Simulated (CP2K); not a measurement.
**PM3 run of CH6SeSi (SMILES C[SiH2][SeH])**

Aim: the vertical electron affinity of CH6SeSi at PM3, from 2 runs. 

The results are computed with CP2K 2026.2.

5 further runs of the same task are left out: 1 that didn't finish, 4 set aside as unsound or not needed.

**1. The system as given**

The species is CH6SeSi (9 atoms), meant as a singlet with charge 0. SMILES: `C[SiH2][SeH]`. Geometry: a GFN2-xTB relaxation, a rough one for these elements and not checked as a minimum. This is one conformer, not always the lowest.

Bond lengths: C1–Si2 1.896 Å, Si2–Se3 2.300 Å, C1–H4 1.085 Å, C1–H5 1.087 Å, C1–H6 1.087 Å, Si2–H7 1.459 Å, Si2–H8 1.463 Å, Se3–H9 1.435 Å. Some angles: C1–Si2–Se3 109.1°, C1–Si2–H7 113.0°, C1–Si2–H8 111.5°, Se3–Si2–H7 103.2°, Se3–Si2–H8 107.5°, Si2–C1–H4 110.8°, Si2–C1–H5 111.1°, Si2–C1–H6 111.4°, Si2–Se3–H9 96.0°, H7–Si2–H8 112.1°.

**2. Energy and forces at PM3**

molecule.xyz

```xyz
9

C     -0.871650     0.597570    -0.545230
Si     0.492420    -0.688960    -0.261590
Se     1.774780    -0.040380     1.534680
H     -1.448270     0.358450    -1.432800
H     -0.450600     1.590600    -0.677270
H     -1.558410     0.639340     0.296200
H      1.455860    -0.748180    -1.355240
H     -0.068320    -2.003590     0.049060
H      0.674190     0.295150     2.392190
```

job.inp

```
&GLOBAL
  PROJECT_NAME job
  RUN_TYPE ENERGY_FORCE
  PRINT_LEVEL MEDIUM
&END

&FORCE_EVAL
  METHOD Quickstep
  &DFT
    &QS
      METHOD PM3
      EPS_DEFAULT 1.0E-10
      &SE
        &COULOMB
          CUTOFF [angstrom] 50
          RC_RANGE [angstrom] 0
        &END
        &EXCHANGE
          CUTOFF [angstrom] 50
          RC_RANGE [angstrom] 0
        &END
      &END
    &END
    &POISSON
      PERIODIC NONE
      POISSON_SOLVER ANALYTIC
    &END
    &SCF
      SCF_GUESS ATOMIC
      EPS_SCF 1.0E-07
      MAX_SCF 100
      ADDED_MOS 2
      &DIAGONALIZATION
        ALGORITHM STANDARD
      &END
      &MIXING
        METHOD DIRECT_P_MIXING
        ALPHA 0.4
      &END
    &END
    &PRINT
      &MOMENTS
        PERIODIC F
        REFERENCE COM
        MAX_MOMENT 1
      &END
      &MO ON
        ENERGIES T
        OCCUPATION_NUMBERS T
        NDIGITS 6
        &EACH
          QS_SCF 0
        &END
        ADD_LAST NUMERIC
      &END
      &HIRSHFELD OFF
      &END
    &END
  &END
  &SUBSYS
    &CELL
      ABC 11.3 11.6 11.8
      PERIODIC NONE
    &END
    &TOPOLOGY
      COORD_FILE_NAME molecule.xyz
      COORD_FILE_FORMAT XYZ
      &CENTER_COORDINATES
      &END
    &END
  &END
  &PRINT
    &FORCES ON
    &END
  &END
&END
```

On the command line:

```
OMP_NUM_THREADS=1 cp2k.psmp job.inp > job.out
```

Log:

```text
CP2K| version string:                                       CP2K version 2026.2
[...]
 GLOBAL| Method name                                                        CP2K
[...]
 GLOBAL| Run type                                                   ENERGY_FORCE
[...]
                             - Atoms:                                          9
[...]
                             - Spherical basis functions:                     18
[...]
 Number of electrons:                                                         20
[...]
     1 P_Mix/Diag. 0.40E+00    0.0     0.78205522       -13.6423174514 -1.36E+01
[...]
    22 DIIS/Diag.  0.23E-07    0.0     0.00000002       -17.5759336399 -2.84E-14
  *** SCF run converged in    22 steps ***
  Core-core repulsion energy [eV]:                            811.08672880376787
  Core Hamiltonian energy [eV]:                              -714.43545156615244
  Two-electron integral energy [eV]:                        -1149.83350830252130
  Electronic energy [eV]:                                   -1289.35220571741297
  Total energy [eV]:                                         -478.26547691364522
  Atomic reference energy [eV]:                               478.25440352652129
  Heat of formation [kcal/mol]:                                -0.25535839366349
[...]
 SE_DIPOLE| Moment [Debye]          2.15915173       0.01499385       1.24562932
 SE_DIPOLE| Derivative [a.u.]       0.00000000       0.00000000       0.00000000
 ENERGY| Total FORCE_EVAL ( QS ) energy [hartree]            -17.575933639935482
 FORCES| Atomic forces [hartree/bohr]
 FORCES|   Atom     x               y               z               |f|
 FORCES|      1  1.12809440E-02 -1.00445678E-02  2.52682577E-03   1.53146299E-02
 FORCES|      2 -2.24428562E-02  7.80626414E-03 -1.22267458E-02   2.67228903E-02
 FORCES|      3  1.80225914E-02  6.33762439E-03  1.54838601E-02   2.45912424E-02
 FORCES|      4 -3.37837690E-03 -1.76022608E-03 -5.62991877E-03   6.79763280E-03
 FORCES|      5  2.33941599E-03  4.59551135E-03 -8.71728412E-04   5.22986636E-03
 FORCES|      6 -2.81464809E-03 -3.98814152E-04  4.00699715E-03   4.91297494E-03
 FORCES|      7  4.00340675E-03 -1.06275608E-03 -6.19951948E-03   7.45592100E-03
 FORCES|      8 -3.20588049E-03 -6.43913424E-03 -8.37323005E-04   7.24163167E-03
 FORCES|      9 -3.80459646E-03  9.66098429E-04  3.74755247E-03   5.42701114E-03
 FORCES| Sum    -4.75314232E-16  4.51028104E-16 -2.11636264E-16
 FORCES| Total atomic force                                       6.88578157E-16
[...]
```

It took 0.22 s on 1 thread of Arm Neoverse V2, shared host.

**3. The doublet anion**

molecule.xyz is that of step 2.

run.inp

```
&GLOBAL
  PROJECT_NAME run
  RUN_TYPE ENERGY_FORCE
  PRINT_LEVEL MEDIUM
&END

&FORCE_EVAL
  METHOD QS
  &DFT
    CHARGE -1
    MULTIPLICITY 2
    UKS T
    &QS
      METHOD PM3
      EPS_DEFAULT 1.0E-10
      &SE
        &COULOMB
          CUTOFF [angstrom] 50
          RC_RANGE [angstrom] 0
        &END
        &EXCHANGE
          CUTOFF [angstrom] 50
          RC_RANGE [angstrom] 0
        &END
      &END
    &END
    &POISSON
      PERIODIC NONE
      POISSON_SOLVER ANALYTIC
    &END
    &SCF
      SCF_GUESS ATOMIC
      EPS_SCF 1.0E-07
      MAX_SCF 40
      &OT
        MINIMIZER DIIS
        PRECONDITIONER FULL_SINGLE_INVERSE
      &END
      &OUTER_SCF
        EPS_SCF 1.0E-07
        MAX_SCF 10
      &END
    &END
    # extra output
    &PRINT
      &MOMENTS
        PERIODIC F
        REFERENCE COM
        MAX_MOMENT 1
      &END
      &MO_CUBES
        NLUMO 3
        NHOMO -1
        WRITE_CUBE F
      &END
      &HIRSHFELD OFF
      &END
    &END
  &END
  &SUBSYS
    &CELL
      ABC 11.3 11.6 11.8
      PERIODIC NONE
    &END
    &TOPOLOGY
      COORD_FILE_NAME molecule.xyz
      COORD_FILE_FORMAT XYZ
      &CENTER_COORDINATES
      &END
    &END
  &END
  &PRINT
    &FORCES ON
    &END
  &END
&END
```

On the command line:

```
OMP_NUM_THREADS=1 cp2k.psmp run.inp > run.out
```

Log:

```text
CP2K| version string:                                       CP2K version 2026.2
[...]
 GLOBAL| Method name                                                        CP2K
[...]
 GLOBAL| Run type                                                   ENERGY_FORCE
[...]
                             - Atoms:                                          9
[...]
                             - Spherical basis functions:                     18
[...]
 Number of electrons:                                                         11
[...]
     1 OT DIIS     0.80E-01    0.0     0.13128845       -14.3438574872 -1.43E+01
[...]
     9 OT DIIS     0.80E-01    0.0     0.00000008       -17.6652887324 -3.05E-12
  *** SCF run converged in     9 steps ***
  Core-core repulsion energy [eV]:                            811.08672880376787
  Core Hamiltonian energy [eV]:                              -741.51069459926589
  Two-electron integral energy [eV]:                        -1100.54597367677729
  Electronic energy [eV]:                                   -1291.78368143765465
  Total energy [eV]:                                         -480.69695263388667
  Atomic reference energy [eV]:                               478.25440352652129
  Heat of formation [kcal/mol]:                               -56.32652498490176
[...]
 SE_DIPOLE| Moment [Debye]          1.38785199      -1.04290832      -0.26107767
 SE_DIPOLE| Derivative [a.u.]       0.00000000       0.00000000       0.00000000
 *** WARNING in qs_scf_post_se.F:140 :: Printing of MO cube files not ***
 *** implemented for Semi-Empirical method.                           ***
 ENERGY| Total FORCE_EVAL ( QS ) energy [hartree]            -17.665288732388614
 FORCES| Atomic forces [hartree/bohr]
 FORCES|   Atom     x               y               z               |f|
 FORCES|      1  4.87437549E-03 -9.82640745E-03 -4.47938320E-03   1.18483203E-02
 FORCES|      2  8.16160866E-03  1.91904515E-02  2.53169136E-02   3.27998689E-02
 FORCES|      3 -3.41538433E-03 -2.17402908E-03 -8.82697090E-03   9.71116202E-03
 FORCES|      4 -4.57434889E-03  3.37352580E-04 -4.84933077E-03   6.67491449E-03
 FORCES|      5  3.36450424E-03  3.38891208E-03  3.86585231E-05   4.77557414E-03
 FORCES|      6 -1.34669799E-03 -9.81285121E-04  4.37296879E-03   4.67967648E-03
 FORCES|      7  1.13894715E-03 -2.67065300E-03 -1.17173108E-02   1.20716594E-02
 FORCES|      8 -6.15863304E-03 -8.45511326E-03 -4.27161746E-03   1.12988680E-02
 FORCES|      9 -2.04437128E-03  1.19077172E-03  4.41607220E-03   5.00989869E-03
 FORCES| Sum    -6.38378239E-16  2.67147415E-16 -8.67361738E-17
 FORCES| Total atomic force                                       6.97436507E-16
[...]
```

Run time: 1.2 s. Hardware: 1 thread of Arm Neoverse V2, shared host.

**4. Outcome**

At PM3:

```
                                                  quantity           value
                             singlet CH6SeSi: total energy    -17.57593 Eh
                            singlet CH6SeSi: dipole moment          2.49 D
                              singlet CH6SeSi: HOMO energy        -9.15 eV
                              singlet CH6SeSi: LUMO energy        -2.17 eV
                            singlet CH6SeSi: HOMO–LUMO gap         6.97 eV
singlet CH6SeSi: heat of formation at this unrelaxed shape   -0.3 kcal/mol
                 singlet CH6SeSi: largest force on an atom      1.374 eV/Å
                               doublet anion: total energy    -17.66529 Eh
  doublet anion: heat of formation at this unrelaxed shape  -56.3 kcal/mol
                   doublet anion: largest force on an atom      1.687 eV/Å
         vertical electron affinity (to the doublet anion)        2.431 eV
```

**Reading.** At fixed nuclei the extra electron is bound by 2.43 eV (56 kcal/mol). The largest force (singlet CH6SeSi) is 1.37 eV/Å: the shape isn't a stationary point for this species at this level. A minimal valence basis can't be trusted even for the sign of an electron affinity.
